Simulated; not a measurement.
**Mg on a two-dimensional sheet of Ge of the honeycomb type: an adsorbate along a line and in height**

A grid of calculations on Mg on a two-dimensional sheet of Ge of the honeycomb type (8 atoms of substrate and one adsorbate in a 2 × 2 cell), to see where the energy is lowest and how it rises around there.

Method: DFT PBE+D3(BJ), scalar-relativistic, plane waves, PAW.

25 further runs of the same task are left out: 25 set aside as unsound or not needed. Runs told in other sessions of the task aren't counted.

**1. The structure to begin with**

It takes space group P-3m1 (No. 164, trigonal). The conventional cell has a = 4.023 Å, b = 4.023 Å, c = 28.000 Å, α = 90.00°, β = 90.00°, γ = 120.00°. Ge (site symmetry 3m) is surrounded by 3 Ge at 2.42 Å.

As a file:

```xyz
2
Lattice="4.0227 0.0000 0.0000 -2.0113 3.4838 0.0000 0.0000 0.0000 28.0000" Properties=species:S:1:pos:R:3 pbc="T T T"
Ge    0.0000    2.3225   14.3421
Ge    2.0113    1.1613   13.6579
```

This sheet was relaxed beforehand with the same method; its gap on the mesh is none (metal).

**2. The grid**

Atoms count from 1 in the order of the input.

Mg is moved along a line over the surface and along the normal, above a rigid substrate.

First coordinate, position of Mg9 along the long diagonal of the hexagonal surface cell, from above Ge1: 9 values from 0.00 to 6.19 Å, periodic. Second coordinate, height of Mg9 above the plane of Ge1: 8 values from 0.75 to 4.37 Å.

Nothing else is relaxed. Points are written as (first, second).

Of the runs on the grid, 8 are shown in the steps below; the others differ only in the two coordinates.

**3. The run at (0.00 Å, 2.77 Å)**

The cell repeats along c, and a dipole correction in the vacuum removes the field between the copies.

Input file input.yaml:

```yaml
crystal:
  lattice:
    - [8.0453790659, 0.0, 0.0]
    - [-4.0226895329, 6.9675026541, 0.0]
    - [0.0, 0.0, 17.6842610315]
  atoms:
    - { symbol: Ge, position: [0.1666666667, 0.3333333333, 0.2648830518] }
    - { symbol: Ge, position: [0.1666666667, 0.8333333333, 0.2648830518] }
    - { symbol: Ge, position: [0.6666666667, 0.3333333333, 0.2648830518] }
    - { symbol: Ge, position: [0.6666666667, 0.8333333333, 0.2648830518] }
    - { symbol: Ge, position: [0.3333333333, 0.1666666667, 0.2261898302] }
    - { symbol: Ge, position: [0.3333333333, 0.6666666667, 0.2261898302] }
    - { symbol: Ge, position: [0.8333333333, 0.1666666667, 0.2261898302] }
    - { symbol: Ge, position: [0.8333333333, 0.6666666667, 0.2261898302] }
    - { symbol: Mg, position: [0.1666666667, 0.3333333333, 0.4215195093] }
basis:
  ecutwfc: 420
kpoints:
  mp_grid: { grid: [6, 6, 1] }
hamiltonian:
  xc: pbe
  pseudopotentials: { kind: paw, paw: { folder: soft_1 } }
  dispersion: d3bj
scf:
  occupations: { method: gaussian, width: 0.1 }
output:
  forces: true
  eigenvalues: true
efield:
  axis: 3
  dipole_correction: true
  ramp_width: 0.04
```

Started as:

```bash
> dft run input.yaml --threads 2 --pin off --max-ram 6144MiB --backend cpu --events-out ev --progress --plain --runs-dir out
```

What it wrote, shortened:

```text
Warning: RAYON_NUM_THREADS=2 ignored (pool sized by the plan → 2); use --threads N
[...]
Pseudopotentials: kind: paw
Pseudopotential: Ge, paw, valence charge 14, recommended cutoff 420 eV (normal), <dir>
Pseudopotential: Mg, paw, valence charge 10, recommended cutoff 420 eV (normal), <dir>
Functional definition: PBE
[...]
Crystal: 9 atoms, lattice volume = 991.312 Å³
Basis set: ecut = 420 eV, 19469 PW (Γ), exchange–correlation on 108×108×240 points (8 copies of the dense FFT grid, shifted against one another)
Bands: 74, of which v1, the nominal top of the filled ones, is band 61 counted from 1 (60 counted from 0)
Symmetry: 6 space group operations
Space group: P3m1 (ITA 156), of the structure as read, at distance tolerance 1.0e-4 Å
[...]
Fermi energy:    -1.653881 eV
Dipole field:    D = 0.031768 V/Å  (p = 0.174036 e·Å, saw-weighted, corrected)
Work function:   Φ+ = 3.9356 eV   Φ− = 4.4974 eV
Levels:          The Fermi level and band energies are counted from a zero that moves with the ramp; work functions are not
[...]
--- Forces (eV/Å), atoms counted from 1 ---
  atom   1  Ge     0.00000000    -0.00000000     0.22332675
  atom   2  Ge     0.05555055     0.03207213     0.07049989
  atom   3  Ge    -0.00000000    -0.06414425     0.07049989
  atom   4  Ge    -0.05555055     0.03207213     0.07049989
  atom   5  Ge     0.16900620    -0.09757577    -0.18533027
  atom   6  Ge     0.00000000     0.19515155    -0.18533027
  atom   7  Ge    -0.16900620    -0.09757577    -0.18533027
  atom   8  Ge    -0.00000000     0.00000000     0.03002106
[...]
--- Band table (eV; the first three rows and the last of 7) ---
[...]
```

Run time: 22 s. Hardware: 2 threads of Arm Neoverse V2, shared host; peak memory 1.3 GiB.

Read from this run: work function 3.94 eV (top face), 4.50 eV (bottom face); gap on the mesh 0.22 eV, too small against the smearing to count; dipole along +c 0.174 e·Å per cell.

**4. Point (1.55 Å, 2.77 Å)**

input.yaml, as its differences from that of step 3:

```diff
@@ -14,3 +14,3 @@
     - { symbol: Ge, position: [0.8333333333, 0.6666666667, 0.2261898302] }
-    - { symbol: Mg, position: [0.1666666667, 0.3333333333, 0.4215195093] }
+    - { symbol: Mg, position: [0.2777777778, 0.2222222222, 0.4215195093] }
 basis:
@@ -28,2 +28,6 @@
   eigenvalues: true
+  write_density: true
+  write_potential: true
+  elf: true
+  volumetric_format: npy
 efield:
```

Started as:

```bash
> dft run input.yaml --threads 2 --pin off --max-ram 6144MiB --backend cpu --events-out ev --progress --plain --runs-dir out
```

What it wrote:

```text
[... 39 lines left out ...]
SCF 1 converged in 12 iterations: F = -36280.123174 eV  dr2 = 1.06e-8
WARN: The output density's exchange-correlation potential varies sharply where the density is thin. Do not read a vacuum level from v_tot or v_xc, or from such a field of the output density. On a cell that repeats whose density bears no net charge and no dipole along the vacuum's axis use v_es (v_loc + v_h of the components); under efield.dipole_correction with no amplitude use v_es + v_field, which holds any external_charges[].barrier, or the levels of the report's work_function block, which leave it out; under a non-zero efield.amplitude the vacuum is tilted and has no level; on a cell that repeats and bears such a dipole with no correction it is tilted too, and efield.dipole_correction with no amplitude gives each side of its ramp a level where efield: is served; in a cell that repeats whose density bears a net charge (total_charge, or a fill off its count) it is curved and has none; of a slab under crystal.periodic whose density bears no net charge use v_es, which has a level on each side, short of where the two are joined; of another it falls or rises all the way out and has none; of a slab beside external_charges read slab_vacuum_level instead, which it has where they leave it neutral. The grid or the basis barely resolves most such structure, and the values can differ between equally converged runs; as a rule a tighter scf.convergence.dr2_threshold does not remove it. Where the density itself ripples (under the LDA too) a higher basis.ecutwfc lessens it. The files hold the spikes' plane waves up to the density's cutoff. Files: v_tot_of_output_density and the like, and their columns of v_z.tsv (output.write_potential); v_xc_of_output_density and the like, and their columns of v_comp_z.tsv (output.write_potential_components). Measured: with its Gaussian average of σ = 0.25 Å subtracted twice, the exchange-correlation potential is over 0.1 eV at 2028 of the grid points where the equally averaged density (valence and model cores) is under 1e-3 e/Å³, and 0.467 eV at the most among them, at an averaged density of 1.9e-4 e/Å³. The input density's (outcome.potential() and, of a run that writes arrays, v_tot and v_xc) is over 0.1 eV, so measured, at 1932 points of its own thin density, 0.467 eV at the most. See output.write_potential in the manual, Limitations
SCF converged after 12 iterations
Free energy (F): -36280.123174 eV
Harris-Foulkes:  -36280.123174 eV  (|F-HF|=1.18e-8)
Internal energy: -36280.115062 eV  (E = F + TS)
E sigma→0 (E₀):  -36280.119118 eV
Entropy (-TS):   -0.008112 eV (-0.901 meV/atom)
Fermi energy:    -1.655389 eV
Dipole field:    D = 0.010715 V/Å  (p = 0.058699 e·Å, saw-weighted, corrected)
Work function:   Φ+ = 4.1362 eV   Φ− = 4.3257 eV
Levels:          The Fermi level and band energies are counted from a zero that moves with the ramp; work functions are not
--- Per-component energies (eV) ---
  E_band       = -2741.940377
  E_kinetic    = 799.890903
  E_local      = -68429.052258  (includes V_loc(G=0)·N_el)
  E_nonlocal   = 1926.348098
  E_hartree    = 32927.351497
  E_xc         = -592.270821
  E_vxc        = -543.830430  (∫ρ·V_xc dr)
  E_paw        = -16393.861516  (= ΣΔE_a)
  E_vpaw       = -2351.476759  (= ΣTr[D̂ρ^β])
  E_aug_tail   = -0.000029  (compensation charges beyond the density's cutoff)
  E_efield     = 0.000314  (sawtooth field / dipole correction)
  E_vefield    = 1.477651  (∫n·V_field dr)
  E_ewald      = 13482.974194
  E_disp       = -1.495444  (pairwise vdW)
  E_smearing   = -0.008112  (= −TS)
  E_closure    = 0.000000  (closes the sum)
  Σ components = -36280.123174   (vs F -36280.123174, Δ=0.00e0)
--- Forces (eV/Å), atoms counted from 1 ---
  atom   1  Ge    -0.07723992     0.04459449     0.22935668
  atom   2  Ge     0.04624867    -0.02353393     0.06057499
  atom   3  Ge     0.04350532    -0.02828555     0.06057499
  atom   4  Ge     0.00044351    -0.00025606     0.09595317
  atom   5  Ge     0.18301989    -0.10566658    -0.35287920
  atom   6  Ge     0.00474926     0.09070640    -0.09214579
  atom   7  Ge    -0.07617942    -0.04946619    -0.09214579
  atom   8  Ge    -0.04058377     0.02343105     0.03446263
  atom   9  Mg    -0.08396310     0.04847612     0.05623553
  max |Σ_I F_I| component: 1.28e-5 eV/Å
--- Band table (eV; the first three rows and the last of 13) ---
  k-point 0: bands = ["-77.7607", "-44.5363", "-44.5301", "-44.5092", "-26.3781", "-26.3735", "-26.3668", "-26.3658", "-26.3622", "-26.3597", "-26.3499", "-26.3477", "-26.3448", "-26.3375", "-26.3369", "-26.2980", "-26.2967", "-26.2883", "-26.2733", "-26.2680", "-26.2568", "-26.2561", "-26.2501", "-26.2454", "-26.2167", "-26.1815", "-26.1755", "-26.1685", "-26.1615", "-26.1614", "-26.1521", "-26.1404", "-26.1369", "-26.1328", "-26.1063", "-26.1055", "-26.0792", "-26.0758", "-26.0618", "-26.0551", "-26.0536", "-26.0211", "-26.0179", "-26.0096", "-13.1777", "-11.1518", "-11.1136", "-11.0921", "-9.2888", "-9.2725", "-9.2692", "-5.5656", "-3.8888", "-3.8601", "-3.8451", "-3.4391", "-3.1276", "-3.0358", "-2.3140", "-2.3021", "-2.1006", "-1.3931", "-1.3533", "-1.2058", "-1.1638", "-0.2803", "-0.2558", "-0.2239", "0.6078", "1.5954", "1.6377", "1.9688", "2.0399", "2.0483"]
  k-point 1: bands = ["-77.7607", "-44.5363", "-44.5301", "-44.5092", "-26.3807", "-26.3784", "-26.3705", "-26.3645", "-26.3624", "-26.3590", "-26.3509", "-26.3490", "-26.3448", "-26.3384", "-26.3331", "-26.3021", "-26.2932", "-26.2810", "-26.2717", "-26.2664", "-26.2561", "-26.2500", "-26.2481", "-26.2421", "-26.2130", "-26.1820", "-26.1758", "-26.1693", "-26.1625", "-26.1608", "-26.1523", "-26.1437", "-26.1380", "-26.1354", "-26.1149", "-26.1139", "-26.0774", "-26.0735", "-26.0649", "-26.0580", "-26.0554", "-26.0203", "-26.0103", "-26.0052", "-13.1012", "-11.4467", "-11.1540", "-11.1466", "-9.1886", "-9.1704", "-8.8148", "-5.5941", "-4.2763", "-4.2670", "-3.8002", "-3.6188", "-3.2035", "-3.0303", "-3.0189", "-2.4689", "-1.9735", "-1.2821", "-1.1700", "-1.0515", "-0.4129", "-0.1508", "0.2605", "0.2784", "0.6013", "1.4476", "1.6064", "1.9361", "2.1156", "2.3245"]
  k-point 2: bands = ["-77.7607", "-44.5363", "-44.5301", "-44.5092", "-26.3867", "-26.3851", "-26.3710", "-26.3673", "-26.3636", "-26.3579", "-26.3556", "-26.3516", "-26.3426", "-26.3375", "-26.3262", "-26.3093", "-26.2849", "-26.2727", "-26.2697", "-26.2649", "-26.2553", "-26.2488", "-26.2319", "-26.2265", "-26.2028", "-26.1858", "-26.1781", "-26.1749", "-26.1650", "-26.1605", "-26.1517", "-26.1489", "-26.1406", "-26.1385", "-26.1300", "-26.1282", "-26.0861", "-26.0851", "-26.0594", "-26.0530", "-26.0494", "-26.0256", "-25.9998", "-25.9965", "-12.8734", "-12.0011", "-11.2186", "-11.2071", "-8.9819", "-8.9610", "-7.8674", "-5.8950", "-4.8592", "-4.8525", "-4.2490", "-3.7994", "-3.5751", "-3.0848", "-2.9997", "-2.8330", "-1.8802", "-1.0968", "-0.9908", "-0.5819", "0.0497", "0.1904", "0.5559", "1.2418", "1.3294", "1.5932", "1.7291", "2.1092", "2.3309", "2.8052"]
  k-point 12: bands = ["-77.7607", "-44.5363", "-44.5301", "-44.5092", "-26.3919", "-26.3845", "-26.3697", "-26.3665", "-26.3638", "-26.3620", "-26.3594", "-26.3517", "-26.3446", "-26.3333", "-26.3229", "-26.3133", "-26.2794", "-26.2763", "-26.2655", "-26.2641", "-26.2552", "-26.2484", "-26.2225", "-26.2057", "-26.1915", "-26.1895", "-26.1849", "-26.1837", "-26.1772", "-26.1532", "-26.1478", "-26.1473", "-26.1456", "-26.1410", "-26.1403", "-26.1353", "-26.0915", "-26.0893", "-26.0603", "-26.0478", "-26.0401", "-26.0341", "-25.9965", "-25.9916", "-12.5204", "-12.4775", "-11.2705", "-11.2184", "-8.8619", "-8.8446", "-6.8143", "-6.7695", "-5.1181", "-5.1070", "-4.4244", "-4.0247", "-3.2549", "-3.2254", "-3.2073", "-2.9327", "-1.7643", "-0.9983", "-0.8981", "-0.1542", "-0.0723", "0.2058", "0.5921", "1.1684", "1.5335", "2.0126", "2.5986", "2.6487", "2.7829", "2.8042"]
```

Wall time 57 s (2 threads of Arm Neoverse V2, shared host); peak memory 1.6 GiB.

Read from this run: work function 4.14 eV (top face), 4.33 eV (bottom face); gap on the mesh 0.12 eV, too small against the smearing to count; dipole along +c 0.059 e·Å per cell.

The maps below are laid out on this run's own conventional cell (a, b, c = 13.935, 8.045, 17.684 Å).

Density in a lattice plane of the grid's cell (edges 13.94 and 17.68 Å, at 0.250 of the third edge), which holds Ge and Mg.

Values in e/Å³, 12 rows by 10 columns:
```
 0.00  0.00  0.00  0.00  0.00  0.00  0.00  0.00  0.00  0.00
 0.00  0.00  0.00  0.00  0.00  0.00  0.00  0.00  0.00  0.00
 0.00  0.00  0.00  0.00  0.00  0.00  0.00  0.00  0.00  0.00
 0.00  0.00  0.00  0.00  0.00  0.00  0.00  0.00  0.00  0.00
 0.00  0.00  0.00  0.00  0.00  0.00  0.00  0.00  0.00  0.00
 0.05  0.03  0.00  0.00  0.00  0.00  0.00  0.00  0.00  0.01
 9.21  0.10  0.01  0.00  0.00  0.00  0.00  0.00  0.00  0.03
 0.11  0.05  0.02  0.02  0.17  0.06  0.03  0.01  0.02  0.19
 0.51  6.96  0.07  0.07 15.71  0.51  6.96  0.07  0.07 15.70
 0.08  0.27  0.02  0.02  0.05  0.09  0.27  0.02  0.02  0.05
 0.00  0.00  0.00  0.00  0.00  0.00  0.00  0.00  0.00  0.00
 0.00  0.00  0.00  0.00  0.00  0.00  0.00  0.00  0.00  0.00
```
Columns run along the first of these edges and rows up along the second, over one cell in 10 and 12 even steps from the bottom left corner. Atoms in the plane (fractional): Ge at (0.92, 0.26), Ge at (0.42, 0.26), Ge at (0.08, 0.23), Ge at (0.58, 0.23), Mg at (0.03, 0.42).

ELF in the same plane.

Ten even steps from '0' (0.00) to '9' (1.00):
```
000000000000000000
000000000000000000
000000000000000000
000000000000000000
000000000000000000
000000000000000000
998400000000000048
999920000000000299
999950000000000599
999950000000000599
226910000000000296
333300011000000034
432000366411000255
533100544633200544
722300422722300422
633500234633400234
466400011466300011
022000000022000000
000000000000000000
000000000000000000
```
Columns run along the first of these edges and rows up along the second, over one cell in 18 and 20 even steps from the bottom left corner. Atoms in the plane (fractional): Ge at (0.92, 0.26), Ge at (0.42, 0.26), Ge at (0.08, 0.23), Ge at (0.58, 0.23), Mg at (0.03, 0.42).

Both are smooth fields of the valence electrons: close to the nuclei they are not physical.

The highest ELF values outside the cores: 1.00 outside the outer layer, 1.9 Å from Mg; 0.74 on the Ge–Ge line, 1.2 Å from Ge; 0.71 beside Ge, off the lines to its neighbours, 1.4 Å from Ge.

**5. Point (4.64 Å, 0.75 Å)**

input.yaml, as its differences from that of step 4:

```diff
@@ -14,3 +14,3 @@
     - { symbol: Ge, position: [0.8333333333, 0.6666666667, 0.2261898302] }
-    - { symbol: Mg, position: [0.2777777778, 0.2222222222, 0.4215195093] }
+    - { symbol: Mg, position: [0.5, 0.0, 0.307293645] }
 basis:
@@ -28,6 +28,2 @@
   eigenvalues: true
-  write_density: true
-  write_potential: true
-  elf: true
-  volumetric_format: npy
 efield:
```

Started as:

```bash
> dft run input.yaml --threads 2 --pin off --max-ram 6144MiB --backend cpu --events-out ev --progress --plain --runs-dir out
```

What it wrote, shortened:

```text
[...]
SCF converged after 9 iterations
Free energy (F): -36279.753048 eV
[...]
E sigma→0 (E₀):  -36279.743614 eV
Entropy (-TS):   -0.018868 eV (-2.096 meV/atom)
Fermi energy:    -1.351579 eV
Dipole field:    D = 0.027689 V/Å  (p = 0.151691 e·Å, saw-weighted, corrected)
Work function:   Φ+ = 3.6213 eV   Φ− = 4.1109 eV
[...]
  atom   2  Ge    -1.15383321    -0.66616592     0.32350076
  atom   3  Ge     0.00000000     1.33233183     0.32350076
  atom   4  Ge     1.15383321    -0.66616592     0.32350076
  atom   5  Ge    -0.52968378     0.30581307    -0.83098416
  atom   6  Ge    -0.00000000    -0.61162615    -0.83098416
  atom   7  Ge     0.52968378     0.30581307    -0.83098416
  atom   8  Ge    -0.00000000    -0.00000000    -1.04011449
[...]
--- Band table (eV; the first three rows and the last of 7) ---
[...]
```

It took 19 s on 2 threads of Arm Neoverse V2, shared host; peak memory 1.3 GiB.

This gives work function 3.62 eV (top face), 4.11 eV (bottom face); dipole along +c 0.152 e·Å per cell.

(Part 1 of 4 ends here.)
